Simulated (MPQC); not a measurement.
**MnH (SMILES [H][Mn]): levels of theory compared**

Wanted: a comparison of 6 runs (UHF/3-21G, UHF/def2-SVP, UB3LYP/6-31G*, UPBE0/def2-SVP, UB3LYP/def2-SVPD, UBP86/def2-TZVP) of MnH. 

The calculation is run with MPQC 2.3.1.

3 further runs of the same task are left out: 2 that didn't finish, 1 set aside as unsound or not needed.

## Step 1: The structure to begin with

MnH has 2 atoms, charge 0, and is taken as a septet. As SMILES, `[H][Mn]`. The shape comes from GFN2-xTB, which is rough for such elements, and wasn't checked as a minimum.

Bond lengths: Mn1–H2 1.624 Å.

## Step 2: Energy and forces at UHF/3-21G (run 1)

job.in

```
% emacs should use -*- KeyVal -*- mode
molecule<Molecule>: (
    symmetry = c1
    unit = angstrom
    { atoms geometry } = {
        Mn [ 0.000300 0.005880 -0.812040 ]
        H  [ -0.000300 -0.005880 0.812040 ]
    }
)
basis<GaussianBasisSet>: (
    name = "3-21G"
    molecule = $:molecule
    basisdir = "."
    puream = yes
)
mpqc: (
    checkpoint = no
    savestate = no
    restart = no
    do_energy = yes
    do_gradient = yes
    optimize = no
    mole<UHF>: (
        molecule = $:molecule
        basis = $:basis
        total_charge = 0
        multiplicity = 7
        memory = 1000000000
        print_evals = yes
        maxiter = 120
        value_accuracy = 1e-08
        guess_wavefunction<UHF>: (
            molecule = $:molecule
            total_charge = 0
            multiplicity = 7
            memory = 1000000000
            value_accuracy = 1e-3
            basis<GaussianBasisSet>: (
                name = "3-21G"
                molecule = $:molecule
            )
        )
    )
)
```

The basis set 3-21G is read from a file made from the Basis Set Exchange's data (not shown).

Command:

```bash
$ mpqc -o job.out job.in
```

Output:

```text
MPQC: Massively Parallel Quantum Chemistry
[...]
      USCF::init: total charge = 0
[...]
      iter     1 energy = -1135.5862698380 delta = 3.42557e-01
[...]
  <S^2>      = 12.004469
  total scf energy = -1144.7516775965
[...]
Value of the MolecularEnergy: -1144.7516775965
  Gradient of the MolecularEnergy:
      1   -0.0000131181
      2   -0.0002571138
      3    0.0355079626
      4    0.0000131181
      5    0.0002571138
      6   -0.0355079626
  Function Parameters:
    value_accuracy    = 8.924652e-09 (1.000000e-08) (computed)
    gradient_accuracy = 8.924652e-07 (1.000000e-06) (computed)
    hessian_accuracy  = 0.000000e+00 (1.000000e-04)
[...]
      symmetry = c1
[...]
      nbasis = 29
[...]
    nalpha = 16
    nbeta = 10
[...]
```

Wall time 0.24 s (1 thread of Arm Neoverse V1, shared host).

## Step 3: Energy and forces at UHF/def2-SVP (run 2)

run.in

```
% HMn
molecule<Molecule>: (
  symmetry = c1
  unit = bohr
  { atoms geometry } = {
    Mn [ 0.00056692 0.01111159 -1.53453320 ]
    H  [ -0.00056692 -0.01111159 1.53453320 ]
  }
)
basis<GaussianBasisSet>: (
  name = "def2-SVP"
  molecule = $:molecule
  basisdir = "."
  puream = yes
)
mpqc: (
  checkpoint = no
  savestate = no
  restart = no
  do_energy = yes
  do_gradient = yes
  optimize = no
  mole<UHF>: (
    molecule = $:molecule
    basis = $:basis
    total_charge = 0
    multiplicity = 7
    memory = 1000000000
    print_evals = yes
    maxiter = 120
    value_accuracy = 1e-08
    guess_wavefunction<UHF>: (
      molecule = $:molecule
      total_charge = 0
      multiplicity = 7
      memory = 1000000000
      value_accuracy = 1e-3
      basis<GaussianBasisSet>: (
        name = "STO-3G"
        molecule = $:molecule
      )
    )
  )
)
```

The basis set def2-SVP is read from a file made from the Basis Set Exchange's data (not shown).

Command:

```bash
$ mpqc run.in > run.out
```

Output:

```text
MPQC: Massively Parallel Quantum Chemistry
[...]
      USCF::init: total charge = 0
[...]
      iter     1 energy = -1136.7908844315 delta = 5.38143e-01
[...]
  <S^2>      = 12.003235
  total scf energy = -1150.2379714097
[...]
Value of the MolecularEnergy: -1150.2379714097
  Gradient of the MolecularEnergy:
      1   -0.0000147305
      2   -0.0002887165
      3    0.0398723354
      4    0.0000147305
      5    0.0002887165
      6   -0.0398723354
  Function Parameters:
    value_accuracy    = 8.244336e-09 (1.000000e-08) (computed)
    gradient_accuracy = 8.244336e-07 (1.000000e-06) (computed)
    hessian_accuracy  = 0.000000e+00 (1.000000e-04)
[...]
      symmetry = c1
[...]
      nbasis = 36
[...]
    nalpha = 16
    nbeta = 10
[...]
```

It took 0.6 s on 1 thread of Arm Neoverse V1, shared host.

Run 3 isn't shown in full; the table further down has it.

## Step 4: Energy and forces at UPBE0/def2-SVP (run 4)

input.in

```
% emacs should use -*- KeyVal -*- mode
molecule<Molecule>: (
    symmetry = c1
    unit = angstrom
    { atoms geometry } = {
        Mn [ 0.000300       0.005880      -0.812040 ]
        H  [ -0.000300      -0.005880       0.812040 ]
    }
)
basis<GaussianBasisSet>: (
    name = "def2-SVP"
    molecule = $:molecule
    basisdir = "."
    puream = yes
)
mpqc: (
    checkpoint = no
    savestate = no
    restart = no
    do_energy = yes
    do_gradient = yes
    optimize = no
    mole<UKS>: (
        molecule = $:molecule
        basis = $:basis
        total_charge = 0
        multiplicity = 7
        memory = 1000000000
        print_evals = yes
        maxiter = 120
        value_accuracy = 1e-08
        functional<SumDenFunctional>: (
            a0 = 0.25
            coefs = [ 0.75 1 ]
            funcs: [ <PBEXFunctional>: () <PBECFunctional>: () ]
        )
        integrator<RadialAngularIntegrator>: ( grid = xfine )
        guess_wavefunction<UHF>: (
            molecule = $:molecule
            total_charge = 0
            multiplicity = 7
            memory = 1000000000
            value_accuracy = 1e-3
            basis<GaussianBasisSet>: (
                name = "STO-3G"
                molecule = $:molecule
            )
        )
    )
)
```

The basis set def2-SVP is read from a file made from the Basis Set Exchange's data (not shown).

Command:

```bash
$ mpqc input.in > input.out
```

Output:

```text
MPQC: Massively Parallel Quantum Chemistry
[...]
      USCF::init: total charge = 0
[...]
      iter     1 energy = -1136.7908843637 delta = 5.38143e-01
[...]
  WARNING: BeckeIntegrationWeight usually uses the atomic maximum
           probability radius, however this is not available for
[...]
  Integrated electron density error = -0.000433586649
  iter     1 energy = -1150.8290396123 delta = 3.06962e-01
[...]
  Integrated electron density error = 0.000000010070
  iter    24 energy = -1151.1635763531 delta = 1.45774e-07
  Integrated electron density error = 0.000000010079
  iter    25 energy = -1151.1635763532 delta = 3.77136e-08
  Integrated electron density error = 0.000000010080
  iter    26 energy = -1151.1635763532 delta = 1.54405e-08
[...]
  <S^2>      = 12.002375
  total scf energy = -1151.1635763532
[...]
  Integrated electron density error = 0.000000004744
  Total Gradient:
[...]
Value of the MolecularEnergy: -1151.1635763532
  Gradient of the MolecularEnergy:
      1   -0.0000092441
      2   -0.0001811864
      3    0.0250229837
      4    0.0000092441
      5    0.0001811864
      6   -0.0250229837
  Unrestricted Kohn-Sham (UKS) Parameters:
    Function Parameters:
      value_accuracy    = 9.040170e-09 (1.000000e-08) (computed)
      gradient_accuracy = 9.040170e-07 (1.000000e-06) (computed)
      hessian_accuracy  = 0.000000e+00 (1.000000e-04)
[...]
        symmetry = c1
[...]
        nbasis = 36
[...]
      nalpha = 16
      nbeta = 10
[...]
```

It took 16 s on 1 thread of Arm Neoverse V1, shared host.

Run 5 isn't shown in full; the table further down has it.

## Step 5: Energy and forces at UBP86/def2-TZVP (run 6)

Edit input.in of step 4 so:

```diff
@@ -1,8 +1,8 @@
-% emacs should use -*- KeyVal -*- mode
+% HMn
 molecule<Molecule>: (
     symmetry = c1
-    unit = angstrom
+    unit = bohr
     { atoms geometry } = {
-        Mn [ 0.000300       0.005880      -0.812040 ]
-        H  [ -0.000300      -0.005880       0.812040 ]
+        Mn [ 0.00056692     0.01111159    -1.53453320 ]
+        H  [ -0.00056692    -0.01111159     1.53453320 ]
     }
@@ -10,3 +10,3 @@
 basis<GaussianBasisSet>: (
-    name = "def2-SVP"
+    name = "def2-TZVP"
     molecule = $:molecule
@@ -31,7 +31,3 @@
         value_accuracy = 1e-08
-        functional<SumDenFunctional>: (
-            a0 = 0.25
-            coefs = [ 0.75 1 ]
-            funcs: [ <PBEXFunctional>: () <PBECFunctional>: () ]
-        )
+        functional<StdDenFunctional>: ( name = "BP86" )
         integrator<RadialAngularIntegrator>: ( grid = xfine )
```

The basis set def2-TZVP is read from a file made from the Basis Set Exchange's data (not shown).

Command:

```bash
$ mpqc input.in > input.out
```

Output:

```text
MPQC: Massively Parallel Quantum Chemistry
[...]
      USCF::init: total charge = 0
[...]
      iter     1 energy = -1136.7908844315 delta = 5.38143e-01
[...]
  WARNING: BeckeIntegrationWeight usually uses the atomic maximum
           probability radius, however this is not available for
[...]
  Integrated electron density error = 0.000046087365
  iter     1 energy = -1151.1199663716 delta = 1.85335e-01
[...]
  Integrated electron density error = 0.000000002532
  iter    30 energy = -1151.6951208495 delta = 2.85370e-08
  Integrated electron density error = 0.000000002531
  iter    31 energy = -1151.6951208548 delta = 3.63726e-08
  Integrated electron density error = 0.000000002531
  iter    32 energy = -1151.6951208547 delta = 3.43529e-08
[...]
  <S^2>      = 12.003411
  total scf energy = -1151.6951208547
[...]
  Integrated electron density error = -0.000000000671
  Total Gradient:
[...]
Value of the MolecularEnergy: -1151.6951208547
  Gradient of the MolecularEnergy:
      1   -0.0000068907
      2   -0.0001350556
      3    0.0186527906
      4    0.0000068907
      5    0.0001350556
      6   -0.0186527906
  Unrestricted Kohn-Sham (UKS) Parameters:
    Function Parameters:
      value_accuracy    = 8.655989e-09 (1.000000e-08) (computed)
      gradient_accuracy = 8.655989e-07 (1.000000e-06) (computed)
      hessian_accuracy  = 0.000000e+00 (1.000000e-04)
[...]
        symmetry = c1
[...]
        nbasis = 51
[...]
      nalpha = 16
      nbeta = 10
[...]
```

It took 37 s on 1 thread of Arm Neoverse V1, shared host; peak memory 0.13 GiB.

## Step 6: Overview of the runs

```csv
run,level,starting guess,integration grid,energy (Eh),⟨S²⟩,largest force (eV/Å),wall time
1,UHF/3-21G,3-21G,–,-1144.751678,12.004,1.826,0.24 s
2,UHF/def2-SVP,STO-3G,–,-1150.237971,12.003,2.050,0.6 s
3,UB3LYP/6-31G* (spherical functions),STO-3G,xfine,-1151.417690,12.002,1.258,19 s
4,UPBE0/def2-SVP,STO-3G,xfine,-1151.163576,12.002,1.287,16 s
5,UB3LYP/def2-SVPD,3-21G,xfine,-1151.410158,12.003,1.077,24 s
6,UBP86/def2-TZVP,STO-3G,xfine,-1151.695121,12.003,0.959,37 s
```

## Step 7: What came out

| quantity | value |
| --- | --- |
| run 6: total energy | -1151.69512 Eh |
| run 6: ⟨S²⟩ | 12.003 |
| run 6: largest force on an atom | 0.959 eV/Å |

Totals of different functionals can't be ranked against each other. All runs together took 96 s, the longest 37 s.
